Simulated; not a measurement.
# AlGaSbN: lattice vibrations and screening, part 2 of 4

This session takes AlGaSbN and sets out to find the equilibrium cell, tighten the relaxation for response calculations and compute the phonons at Γ and, if it has a gap, its response to an electric field.

DFT PBEsol, scalar-relativistic, plane waves, PAW. The steps go on from the part before. This is a trial structure built by rule; it need not be a known or stable form of this composition.

## 4. Full relaxation

Contents of input.yaml:

```yaml
crystal:
  lattice:
    - [3.6299522091, 0.0, 0.0]
    - [-1.8149761045, 3.1436308276, 0.0]
    - [0.0, 0.0, 6.5211983914]
  atoms:
    - { symbol: Al, position: [0.0, 0.0, 0.9109240389] }
    - { symbol: Ga, position: [0.6666666667, 0.3333333333, 0.5572088423] }
    - { symbol: Sb, position: [0.6666666667, 0.3333333333, 0.143137648] }
    - { symbol: "N", position: [0.0, 0.0, 0.6251294808] }
basis:
  ecutwfc: 420
kpoints:
  mp_grid: { grid: [12, 12, 8] }
hamiltonian:
  xc: pbesol
scf:
  occupations: { method: gaussian, width: 0.1 }
output:
  forces: true
  stress: true
  eigenvalues: true
  write_density: true
  write_potential: true
  elf: true
  volumetric_format: npy
relax:
  adjacent_minimum: "off"
  f_tol: 0.005
  max_steps: 80
  cell: { stress_tol: 0.05 }
```

Launch:

```sh
dft run input.yaml --threads 2 --pin off --max-ram 6144MiB --backend cpu --events-out ev --progress --plain --runs-dir out
```

The program printed:

```text
Warning: RAYON_NUM_THREADS=2 ignored (pool sized by the plan → 2); use --threads N
[... 9 set-up lines as earlier in the session ...]
Crystal: 4 atoms, lattice volume = 74.415 Å³
Basis set: ecut = 420 eV, 1449 PW (Γ), exchange–correlation on 50×50×90 points (8 copies of the dense FFT grid, shifted against one another)
Bands: 22, of which v1, the nominal top of the filled ones, is band 18 counted from 1 (17 counted from 0)
[... 1 set-up line as earlier in the session ...]
Space group: P3m1 (ITA 156), of the structure as read, at distance tolerance 4.2e-5 Å
k-points: 131 of 1152 (time reversal used)
[... 16 set-up lines as earlier in the session ...]
SCF iter   1: F=—  HF=-11054.123820 eV  |F-HF|=—  |Δ(HF+E_count)|=         —  Δρ=8.09e-3  dr2=5.45e-2  ethr=1.77e-3  ⟨swp⟩=6.1  Hψ=14942  notcnv=0
preconditioner: auto → Kerker (q_TF=auto, 2.417 Å⁻¹)  [metal: Δε(μ)=0.016 eV  Ē_g=12.408 eV  σ=0.100 eV  W_gap=0.09  n_scr=22 (ndim 8)  ℏωp=21.9 eV  f_vac=0.001  D(μ)=1.53/eV (n_scr^D=4)]
SCF iter   2: F=—  HF=-11054.111540 eV  |F-HF|=—  |Δ(HF+E_count)|=   1.23e-2  Δρ=2.37e-3  dr2=8.26e-3  ethr=1.51e-4  ⟨swp⟩=2.0  Hψ=4721  notcnv=0
SCF iter   3: F=—  HF=-11054.110735 eV  |F-HF|=—  |Δ(HF+E_count)|=   8.06e-4  Δρ=1.30e-3  dr2=3.21e-3  ethr=2.30e-5  ⟨swp⟩=1.0  Hψ=2869  notcnv=0
SCF iter   4: F=—  HF=-11054.110334 eV  |F-HF|=—  |Δ(HF+E_count)|=   4.01e-4  Δρ=5.95e-4  dr2=6.83e-4  ethr=8.92e-6  ⟨swp⟩=1.3  Hψ=2917  notcnv=0
SCF iter   5: F=—  HF=-11054.110226 eV  |F-HF|=—  |Δ(HF+E_count)|=   1.08e-4  Δρ=1.70e-4  dr2=5.68e-5  ethr=1.90e-6  ⟨swp⟩=2.3  Hψ=4553  notcnv=0
SCF iter   6: F=—  HF=-11054.110219 eV  |F-HF|=—  |Δ(HF+E_count)|=   6.67e-6  Δρ=8.10e-5  dr2=9.46e-6  ethr=1.58e-7  ⟨swp⟩=2.0  Hψ=4440  notcnv=0
SCF iter   7: F=—  HF=-11054.110219 eV  |F-HF|=—  |Δ(HF+E_count)|=   4.60e-7  Δρ=2.88e-5  dr2=1.32e-6  ethr=2.63e-8  ⟨swp⟩=2.5  Hψ=4454  notcnv=0
SCF iter   8: F=—  HF=-11054.110219 eV  |F-HF|=—  |Δ(HF+E_count)|=   1.02e-7  Δρ=9.92e-6  dr2=1.20e-7  ethr=3.66e-9  ⟨swp⟩=2.2  Hψ=3824  notcnv=0
SCF iter   9: F=-11054.110219 eV  HF=-11054.110219 eV  |F-HF|=3.16e-9  |Δ(HF+E_count)|=   1.84e-8  Δρ=2.25e-6  dr2=6.22e-9  ethr=2.78e-10  ⟨swp⟩=8.7  Hψ=18395  notcnv=0
SCF 1 converged in 9 iterations: F = -11054.110219 eV  dr2 = 6.22e-9
relax step   1: F+E_penalty+E_count = -11054.11021878 eV  Δ(F+E_penalty+E_count) = +0.000e0 eV  max|allowed force component| = 9.674e-2 eV/Å  Δτ_max = 0.0000 Å  P = +0.209 GPa  Ω = 74.415 Å³  (9 SCF iters, dr2 threshold 1.00e-7 eV, accepted)
Crystal: 4 atoms, lattice volume = 74.633 Å³
Basis set: ecut = 420 eV, 1461 PW (Γ), exchange–correlation on 50×50×90 points (8 copies of the dense FFT grid, shifted against one another)
[... 2 set-up lines as earlier in the session ...]
iter 1 solved again at ethr=7.13e-6 eV; its pass at ethr=3.10e-3 eV (dr2=2.57e-3 eV) is discarded
SCF iter   1: F=—  HF=-11054.113683 eV  |F-HF|=—  |Δ(HF+E_count)|=         —  Δρ=1.16e-3  dr2=2.63e-3  ethr=7.13e-6  ⟨swp⟩=2.1  Hψ=16150  notcnv=0
preconditioner: auto → Kerker (q_TF=auto, 2.416 Å⁻¹)  [metal: Δε(μ)=0.018 eV  Ē_g=12.395 eV  σ=0.100 eV  W_gap=0.10  n_scr=22 (ndim 8)  ℏωp=21.9 eV  f_vac=0.002  D(μ)=1.63/eV (n_scr^D=4)]
SCF iter   2: F=—  HF=-11054.113395 eV  |F-HF|=—  |Δ(HF+E_count)|=   2.88e-4  Δρ=5.89e-4  dr2=7.14e-4  ethr=7.13e-6  ⟨swp⟩=1.0  Hψ=2887  notcnv=0
SCF iter   3: F=—  HF=-11054.113278 eV  |F-HF|=—  |Δ(HF+E_count)|=   1.17e-4  Δρ=3.14e-4  dr2=2.00e-4  ethr=1.98e-6  ⟨swp⟩=2.1  Hψ=3456  notcnv=0
SCF iter   4: F=—  HF=-11054.113229 eV  |F-HF|=—  |Δ(HF+E_count)|=   4.83e-5  Δρ=8.62e-5  dr2=9.35e-6  ethr=5.56e-7  ⟨swp⟩=2.1  Hψ=3463  notcnv=0
SCF iter   5: F=—  HF=-11054.113229 eV  |F-HF|=—  |Δ(HF+E_count)|=   1.36e-7  Δρ=4.57e-5  dr2=1.64e-6  ethr=2.60e-8  ⟨swp⟩=2.0  Hψ=4342  notcnv=0
SCF iter   6: F=—  HF=-11054.113228 eV  |F-HF|=—  |Δ(HF+E_count)|=   1.00e-6  Δρ=2.20e-5  dr2=5.07e-7  ethr=1.11e-9  ⟨swp⟩=11.3  Hψ=26553  notcnv=0
SCF iter   7: F=-11054.113228 eV  HF=-11054.113228 eV  |F-HF|=6.54e-9  |Δ(HF+E_count)|=   4.57e-8  Δρ=7.06e-6  dr2=6.47e-8  ethr=1.11e-9  ⟨swp⟩=9.1  Hψ=19431  notcnv=0
SCF 2 converged in 7 iterations: F = -11054.113228 eV  dr2 = 6.47e-8
relax step   2: F+E_penalty+E_count = -11054.11322847 eV  Δ(F+E_penalty+E_count) = -3.010e-3 eV  max|allowed force component| = 3.453e-2 eV/Å  Δτ_max = 0.0102 Å  P = -0.240 GPa  Ω = 74.633 Å³  energy of the carried Pulay correction = -2.295e-4 eV  (7 SCF iters, dr2 threshold 4.00e-7 eV, accepted)
Crystal: 4 atoms, lattice volume = 73.597 Å³
Basis set: ecut = 420 eV, 1409 PW (Γ), exchange–correlation on 50×50×90 points (8 copies of the dense FFT grid, shifted against one another)
iter 1 solved again at ethr=1.21e-5 eV; its pass at ethr=3.10e-3 eV (dr2=4.37e-3 eV) is discarded
SCF iter   1: F=—  HF=-11054.115966 eV  |F-HF|=—  |Δ(HF+E_count)|=         —  Δρ=2.27e-3  dr2=4.40e-3  ethr=1.21e-5  ⟨swp⟩=1.0  Hψ=17929  notcnv=0
preconditioner: auto → Kerker (q_TF=auto, 2.422 Å⁻¹)  [metal: Δε(μ)=0.022 eV  Ē_g=12.427 eV  σ=0.100 eV  W_gap=0.12  n_scr=22 (ndim 8)  ℏωp=22.1 eV  f_vac=0.001  D(μ)=1.56/eV (n_scr^D=4)]
SCF iter   2: F=—  HF=-11054.115273 eV  |F-HF|=—  |Δ(HF+E_count)|=   6.92e-4  Δρ=7.82e-4  dr2=3.38e-4  ethr=1.21e-5  ⟨swp⟩=2.0  Hψ=3511  notcnv=0
SCF iter   3: F=—  HF=-11054.115184 eV  |F-HF|=—  |Δ(HF+E_count)|=   8.98e-5  Δρ=4.34e-4  dr2=1.33e-4  ethr=9.38e-7  ⟨swp⟩=1.0  Hψ=2882  notcnv=0
SCF iter   4: F=—  HF=-11054.115168 eV  |F-HF|=—  |Δ(HF+E_count)|=   1.52e-5  Δρ=7.12e-5  dr2=7.56e-6  ethr=3.70e-7  ⟨swp⟩=2.2  Hψ=3664  notcnv=0
SCF iter   5: F=—  HF=-11054.115169 eV  |F-HF|=—  |Δ(HF+E_count)|=   4.88e-7  Δρ=3.77e-5  dr2=1.96e-6  ethr=2.10e-8  ⟨swp⟩=2.0  Hψ=4076  notcnv=0
SCF iter   6: F=—  HF=-11054.115168 eV  |F-HF|=—  |Δ(HF+E_count)|=   6.05e-7  Δρ=1.60e-5  dr2=4.49e-7  ethr=5.43e-9  ⟨swp⟩=2.0  Hψ=4055  notcnv=0
SCF iter   7: F=-11054.115168 eV  HF=-11054.115168 eV  |F-HF|=1.42e-8  |Δ(HF+E_count)|=   9.46e-8  Δρ=4.37e-6  dr2=2.80e-8  ethr=1.11e-9  ⟨swp⟩=9.4  Hψ=20024  notcnv=0
SCF 3 converged in 7 iterations: F = -11054.115168 eV  dr2 = 2.80e-8
relax step   3: F+E_penalty+E_count = -11054.11516811 eV  Δ(F+E_penalty+E_count) = -1.940e-3 eV  max|allowed force component| = 3.435e-2 eV/Å  Δτ_max = 0.0152 Å  P = +0.444 GPa  Ω = 73.597 Å³  energy of the carried Pulay correction = +8.681e-4 eV  (7 SCF iters, dr2 threshold 4.00e-7 eV, accepted)
Crystal: 4 atoms, lattice volume = 74.100 Å³
Basis set: ecut = 420 eV, 1451 PW (Γ), exchange–correlation on 50×50×90 points (8 copies of the dense FFT grid, shifted against one another)
iter 1 solved again at ethr=1.76e-6 eV; its pass at ethr=3.10e-3 eV (dr2=6.33e-4 eV) is discarded
SCF iter   1: F=—  HF=-11054.115643 eV  |F-HF|=—  |Δ(HF+E_count)|=         —  Δρ=9.28e-4  dr2=6.66e-4  ethr=1.76e-6  ⟨swp⟩=2.0  Hψ=15917  notcnv=0
preconditioner: auto → Kerker (q_TF=auto, 2.419 Å⁻¹)  [metal: Δε(μ)=0.041 eV  Ē_g=12.399 eV  σ=0.100 eV  W_gap=0.22  n_scr=22 (ndim 8)  ℏωp=22.0 eV  f_vac=0.001  D(μ)=1.51/eV (n_scr^D=4)]
SCF iter   2: F=—  HF=-11054.115522 eV  |F-HF|=—  |Δ(HF+E_count)|=   1.22e-4  Δρ=3.16e-4  dr2=9.00e-5  ethr=1.76e-6  ⟨swp⟩=2.0  Hψ=3678  notcnv=0
SCF iter   3: F=—  HF=-11054.115466 eV  |F-HF|=—  |Δ(HF+E_count)|=   5.60e-5  Δρ=1.72e-4  dr2=3.72e-5  ethr=2.50e-7  ⟨swp⟩=1.0  Hψ=2883  notcnv=0
SCF iter   4: F=—  HF=-11054.115461 eV  |F-HF|=—  |Δ(HF+E_count)|=   4.53e-6  Δρ=4.67e-5  dr2=5.27e-6  ethr=1.03e-7  ⟨swp⟩=1.6  Hψ=3009  notcnv=0
SCF iter   5: F=—  HF=-11054.115461 eV  |F-HF|=—  |Δ(HF+E_count)|=   2.57e-7  Δρ=2.56e-5  dr2=7.59e-7  ethr=1.46e-8  ⟨swp⟩=2.0  Hψ=4373  notcnv=0
SCF iter   6: F=-11054.115460 eV  HF=-11054.115460 eV  |F-HF|=3.32e-8  |Δ(HF+E_count)|=   3.77e-7  Δρ=1.00e-5  dr2=1.18e-7  ethr=1.11e-9  ⟨swp⟩=10.2  Hψ=25594  notcnv=0
SCF 4 converged in 6 iterations: F = -11054.115460 eV  dr2 = 1.18e-7
relax step   4: F+E_penalty+E_count = -11054.11546037 eV  Δ(F+E_penalty+E_count) = -2.923e-4 eV  max|allowed force component| = 1.796e-2 eV/Å  Δτ_max = 0.0053 Å  P = +0.024 GPa  Ω = 74.100 Å³  energy of the carried Pulay correction = +3.329e-4 eV  (6 SCF iters, dr2 threshold 4.00e-7 eV, accepted)
Crystal: 4 atoms, lattice volume = 74.104 Å³
iter 1 solved again at ethr=2.39e-9 eV; its pass at ethr=3.10e-3 eV (dr2=8.61e-7 eV) is discarded
SCF iter   1: F=—  HF=-11054.115509 eV  |F-HF|=—  |Δ(HF+E_count)|=         —  Δρ=3.70e-5  dr2=8.99e-7  ethr=2.39e-9  ⟨swp⟩=2.4  Hψ=14546  notcnv=0
preconditioner: auto → Kerker (q_TF=auto, 2.419 Å⁻¹)  [metal: Δε(μ)=0.040 eV  Ē_g=12.399 eV  σ=0.100 eV  W_gap=0.22  n_scr=22 (ndim 8)  ℏωp=22.0 eV  f_vac=0.001  D(μ)=1.52/eV (n_scr^D=4)]
SCF iter   2: F=—  HF=-11054.115462 eV  |F-HF|=—  |Δ(HF+E_count)|=   4.69e-5  Δρ=1.59e-5  dr2=2.49e-7  ethr=2.39e-9  ⟨swp⟩=2.0  Hψ=4479  notcnv=0
SCF iter   3: F=—  HF=-11054.115462 eV  |F-HF|=—  |Δ(HF+E_count)|=   2.67e-8  Δρ=7.12e-6  dr2=7.43e-8  ethr=6.93e-10  ⟨swp⟩=1.0  Hψ=2883  notcnv=0
SCF iter   4: F=-11054.115462 eV  HF=-11054.115462 eV  |F-HF|=4.13e-9  |Δ(HF+E_count)|=   1.01e-8  Δρ=2.06e-6  dr2=8.70e-9  ethr=5.60e-11  ⟨swp⟩=6.5  Hψ=18136  notcnv=0
SCF 5 converged in 4 iterations: F = -11054.115462 eV  dr2 = 8.70e-9
relax step   5: F+E_penalty+E_count = -11054.11546213 eV  Δ(F+E_penalty+E_count) = -1.762e-6 eV  max|allowed force component| = 1.083e-2 eV/Å  Δτ_max = 0.0004 Å  P = +0.011 GPa  Ω = 74.104 Å³  energy of the carried Pulay correction = +3.283e-4 eV  (4 SCF iters, dr2 threshold 2.02e-8 eV, accepted)
Crystal: 4 atoms, lattice volume = 74.108 Å³
iter 1 solved again at ethr=9.26e-9 eV; its pass at ethr=3.10e-3 eV (dr2=3.33e-6 eV) is discarded
SCF iter   1: F=—  HF=-11054.115509 eV  |F-HF|=—  |Δ(HF+E_count)|=         —  Δρ=5.56e-5  dr2=3.50e-6  ethr=9.26e-9  ⟨swp⟩=2.0  Hψ=15518  notcnv=0
preconditioner: auto → Kerker (q_TF=auto, 2.419 Å⁻¹)  [metal: Δε(μ)=0.039 eV  Ē_g=12.398 eV  σ=0.100 eV  W_gap=0.22  n_scr=22 (ndim 8)  ℏωp=22.0 eV  f_vac=0.001  D(μ)=1.52/eV (n_scr^D=4)]
SCF iter   2: F=—  HF=-11054.115463 eV  |F-HF|=—  |Δ(HF+E_count)|=   4.65e-5  Δρ=2.15e-5  dr2=3.91e-7  ethr=9.26e-9  ⟨swp⟩=2.0  Hψ=3686  notcnv=0
SCF iter   3: F=—  HF=-11054.115463 eV  |F-HF|=—  |Δ(HF+E_count)|=   8.46e-8  Δρ=9.73e-6  dr2=1.29e-7  ethr=1.09e-9  ⟨swp⟩=1.2  Hψ=3103  notcnv=0
SCF iter   4: F=-11054.115463 eV  HF=-11054.115463 eV  |F-HF|=3.41e-9  |Δ(HF+E_count)|=   3.23e-8  Δρ=2.42e-6  dr2=5.89e-9  ethr=2.04e-11  ⟨swp⟩=6.9  Hψ=19167  notcnv=0
SCF 6 converged in 4 iterations: F = -11054.115463 eV  dr2 = 5.89e-9
relax step   6: F+E_penalty+E_count = -11054.11546285 eV  Δ(F+E_penalty+E_count) = -7.118e-7 eV  max|allowed force component| = 9.156e-4 eV/Å  Δτ_max = 0.0003 Å  P = -0.000 GPa  Ω = 74.108 Å³  energy of the carried Pulay correction = +3.249e-4 eV  (4 SCF iters, dr2 threshold 7.33e-9 eV, accepted)
Initial wavefunctions: pseudopotential atomic-orbital guess (no wavefunctions were taken with the density)
iter 1 solved again at ethr=3.51e-7 eV; its pass at ethr=3.10e-3 eV (dr2=1.26e-4 eV) is discarded
SCF iter   1: F=—  HF=-11054.115342 eV  |F-HF|=—  |Δ(HF+E_count)|=         —  Δρ=1.64e-4  dr2=6.09e-7  ethr=3.51e-7  ⟨swp⟩=3.0  Hψ=21739  notcnv=0
SCF iter   2: F=—  HF=-11054.115326 eV  |F-HF|=—  |Δ(HF+E_count)|=   1.64e-5  Δρ=8.33e-5  dr2=1.58e-7  ethr=1.69e-9  ⟨swp⟩=2.6  Hψ=5358  notcnv=0
SCF iter   3: F=—  HF=-11054.115337 eV  |F-HF|=—  |Δ(HF+E_count)|=   1.09e-5  Δρ=4.76e-6  dr2=2.66e-9  ethr=4.40e-10  ⟨swp⟩=2.6  Hψ=4549  notcnv=0
SCF iter   4: F=—  HF=-11054.115337 eV  |F-HF|=—  |Δ(HF+E_count)|=   2.44e-8  Δρ=1.19e-6  dr2=8.37e-10  ethr=7.39e-12  ⟨swp⟩=2.0  Hψ=4524  notcnv=0
SCF iter   5: F=—  HF=-11054.115337 eV  |F-HF|=—  |Δ(HF+E_count)|=  2.56e-10  Δρ=7.67e-7  dr2=3.41e-10  ethr=2.33e-12  ⟨swp⟩=2.0  Hψ=3674  notcnv=0
SCF iter   6: F=-11054.115337 eV  HF=-11054.115337 eV  |F-HF|=1.27e-11  |Δ(HF+E_count)|=  2.02e-10  Δρ=1.51e-7  dr2=3.14e-11  ethr=1.00e-12  ⟨swp⟩=5.0  Hψ=15163  notcnv=0
SCF 7 converged in 6 iterations: F = -11054.115337 eV  dr2 = 3.14e-11
relax step   7: F+E_penalty+E_count = -11054.11533673 eV  Δ(F+E_penalty+E_count) = +1.261e-4 eV  max|allowed force component| = 9.373e-4 eV/Å  Δτ_max = 0.0000 Å  P = -0.002 GPa  Ω = 74.108 Å³  stress off target by 2.94e-2 GPa  SCF on the basis re-selected at this cell (its energy is not comparable with the rows above)  (6 SCF iters)
basis re-selected at this cell: Δ(F+E_penalty+E_count) = +1.261e-4 eV, ΔP = -0.002 GPa vs the last step (what re-selecting the basis moved, of the pressure what is left beyond the Pulay correction that the steps carried, after the strain that the cell walked since its last selection, with what the two solves' SCF thresholds leave and, on support functions, any second-order correction that the steps lacked; it is no measure of the basis error at this ecutwfc). This SCF's stress stands 2.94e-2 GPa from its target on what of the cell is left free (relax.cell.stress_tol is 5.00e-2 GPa) and its largest allowed force component is 9.37e-4 eV/Å (relax.f_tol is 5.00e-3 eV/Å): within both
SCF converged after 6 iterations
Free energy (F): -11054.115337 eV
Harris-Foulkes:  -11054.115337 eV  (|F-HF|=1.27e-11)
Internal energy: -11054.107747 eV  (E = F + TS)
E sigma→0 (E₀):  -11054.111542 eV
Entropy (-TS):   -0.007590 eV (-1.897 meV/atom)
Fermi energy:    9.257225 eV
--- Per-component energies (eV) ---
  E_band       = -214.940619
  E_kinetic    = 474.928214
  E_local      = -4016.875738  (includes V_loc(G=0)·N_el)
  E_nonlocal   = 849.704040
  E_hartree    = 1835.026910
  E_xc         = -303.901250
  E_vxc        = -258.646872  (∫ρ·V_xc dr)
  E_paw        = -7029.628444  (= ΣΔE_a)
  E_vpaw       = -934.104098  (= ΣTr[D̂ρ^β])
  E_aug_tail   = -0.000050  (compensation charges beyond the density's cutoff)
  E_ewald      = -2864.603502
  E_core_change = 1.242073  (= ΣΔE_core)
  E_smearing   = -0.007590  (= −TS)
  E_closure    = -0.000000  (closes the sum)
  Σ components = -11054.115337   (vs F -11054.115337, Δ=0.00e0)
--- Forces (eV/Å), atoms counted from 1 ---
  atom   1  Al    -0.00000000    -0.00000000    -0.00045539
  atom   2  Ga     0.00000000     0.00000000    -0.00065685
  atom   3  Sb     0.00000000     0.00000000     0.00093304
  atom   4  N      0.00000000     0.00000000     0.00016199
  max |Σ_I F_I| component: 1.72e-5 eV/Å
--- Stress (GPa, compression-positive) ---
       -0.018189      -0.000000      -0.000000
       -0.000000      -0.018189      -0.000000
       -0.000000      -0.000000       0.029431
  P = ⅓ Tr σ = -0.0023 GPa (-0.023 kbar)
--- Band table (eV; the first three rows and the last of 131) ---
  k-point 0: bands = ["-19.6585", "-19.6497", "-19.6497", "-19.6204", "-19.6204", "-7.1843", "-6.4588", "-6.4588", "-6.3916", "-6.3916", "-6.1348", "-2.5583", "1.5068", "5.9514", "5.9514", "6.3667", "6.8082", "10.9179", "10.9179", "12.8440", "14.1504", "14.1504"]
  k-point 1: bands = ["-19.6584", "-19.6497", "-19.6497", "-19.6204", "-19.6204", "-7.1836", "-6.4588", "-6.4588", "-6.3916", "-6.3916", "-6.1287", "-2.6056", "1.6534", "5.8181", "5.9529", "5.9529", "7.2993", "10.9162", "10.9162", "12.4129", "14.1692", "14.1692"]
  k-point 2: bands = ["-19.6584", "-19.6497", "-19.6497", "-19.6204", "-19.6204", "-7.1820", "-6.4588", "-6.4588", "-6.3916", "-6.3916", "-6.1136", "-2.7139", "2.0555", "5.0619", "5.9564", "5.9564", "7.8854", "10.9119", "10.9119", "11.7028", "14.2324", "14.2324"]
  k-point 130: bands = ["-19.6575", "-19.6540", "-19.6357", "-19.6068", "-19.6058", "-7.0879", "-6.4759", "-6.4447", "-6.4128", "-6.3536", "-4.9908", "0.0911", "1.3652", "3.2731", "3.4048", "5.0354", "5.5787", "7.0622", "10.3067", "10.6897", "11.1586", "12.7830"]
--- Relaxed structure (6 steps of the walk, 6 accepted, 1 SCFs on fresh bases) ---
  F+E_penalty+E_count = -11054.11533673 eV   max|allowed force component| = 9.373e-4 eV/Å   (the final SCF, on the basis selected at the relaxed cell)
  cell:  # Å, volume = 74.1077 Å³
    - [3.597770163328661, -2.8611563059946745e-11, 1.1405809318075415e-18]
    - [-1.798885081639552, 3.115760358434615, -1.7108713977191592e-18]
    - [2.049050265470433e-18, -2.3660394447591553e-18, 6.610980424382754]
  atoms:
    - { symbol: Al, position: [-2.787311739039407e-17, 4.701670990703331e-19, 0.9078618118347259] }
    - { symbol: Ga, position: [0.6666666666666666, 0.33333333333333326, 0.5573854091631975] }
    - { symbol: Sb, position: [0.6666666666666666, 0.33333333333333326, 0.14559917320781265] }
    - { symbol: N, position: [-2.7739295444726122e-17, -6.512068361252337e-20, 0.6255536157942643] }
```

Run time: 98 s. Hardware: 2 threads of Arm Neoverse V1, shared host; peak memory 0.56 GiB.

Relaxation path:

```csv
step,energy from step 1 (eV/cell),largest force component (eV/Å),pressure (GPa),volume (Å³)
1,0.0000,0.0967,0.21,74.41
2,-0.0030,0.0345,-0.24,74.63
3,-0.0049,0.0343,0.44,73.60
4,-0.0052,0.0180,0.02,74.10
5,-0.0052,0.0108,0.01,74.10
6,-0.0052,0.0009,0.00,74.11
7,-0.0051,0.0009,0.00,74.11
```

Step 1 is the start. Step 7 repeats the geometry before it on a plane-wave basis chosen anew for that cell, so its energy need not be comparable with the rows above.

|  | before | after | change |
| --- | --- | --- | --- |
| a (Å) | 3.630 | 3.598 | -0.9 % |
| b (Å) | 3.630 | 3.598 | -0.9 % |
| c (Å) | 6.521 | 6.611 | +1.4 % |
| volume (Å³/atom) | 18.60 | 18.53 | -0.4 % |
| shortest distance (Å) | 1.864 | 1.866 | +0.1 % |
| space group (0.01 Å) | P3m1 | P3m1 | same |

Forces and stress were held to the start's 6 operations: a distortion of lower symmetry was not tested.

Density in a lattice plane of the grid's cell (edges 3.60 and 6.61 Å, at 0.000 of the third edge), which holds Al and N.

Values in e/Å³, 12 rows by 6 columns:
```
0.06 0.12 0.17 0.12 0.17 0.13
0.17 0.18 0.11 0.07 0.11 0.18
1.01 0.46 0.12 0.07 0.12 0.46
3.53 1.23 0.21 0.13 0.21 1.23
3.48 1.25 0.27 0.23 0.25 1.25
0.60 0.32 0.17 0.19 0.16 0.32
0.08 0.07 0.08 0.11 0.08 0.07
0.03 0.04 0.09 0.12 0.09 0.04
0.05 0.08 0.18 0.26 0.18 0.08
0.10 0.15 0.30 0.45 0.30 0.15
0.19 0.23 0.32 0.40 0.32 0.23
0.14 0.25 0.26 0.23 0.26 0.25
```
Columns run along the first of these edges and rows up along the second, over one cell in 6 and 12 even steps from the bottom left corner. Atoms in the plane (fractional): Al at (1.00, 0.91), N at (1.00, 0.63).

ELF in the same plane.

Ten even steps from ' ' (0.02) to '@' (0.88):
```
..  ..**##**++++++**##**..  
..    --++++==--==++++--    
      ::----::::::----::    
####**==--::......::--==**##
@@@@%%**--::......::--**%%@@
%%@@@@##==::......::==##@@@@
..==%%%%++--::..::--++%%%%==
::++%%%%**--::::::--**%%%%++
%%@@@@##==::::::::::==##@@@@
@@%%##++--::::::::::--++##%%
====--::..::::::::::..::--==
        ....::--::....      
        ..::======::..      
      ..--==++**++==--..    
    ..--==++++++++++==--..  
....::==++++======++++==::..
::::--++++==========++++--::
----++****++======++****++--
--==**####**++++++**####**==
  ..++##%%##******##%%##++..
```
Columns run along the first of these edges and rows up along the second, over one cell in 14 and 20 even steps from the bottom left corner. Atoms in the plane (fractional): Al at (1.00, 0.91), N at (1.00, 0.63).

Both are smooth fields of the valence electrons: close to the nuclei they are not physical.

Outside the cores ELF peaks at 0.89 on the N–Al line, 0.7 Å from N; 0.85 on the N–Ga line, 0.7 Å from N; 0.84 in the shell around N, 0.7 Å from N.

It is a trial structure (swap of N by Sb on half of its sites in AlGaN2), so another structure or a mixture of phases may lie lower.

(Part 2 of 4 ends here.)
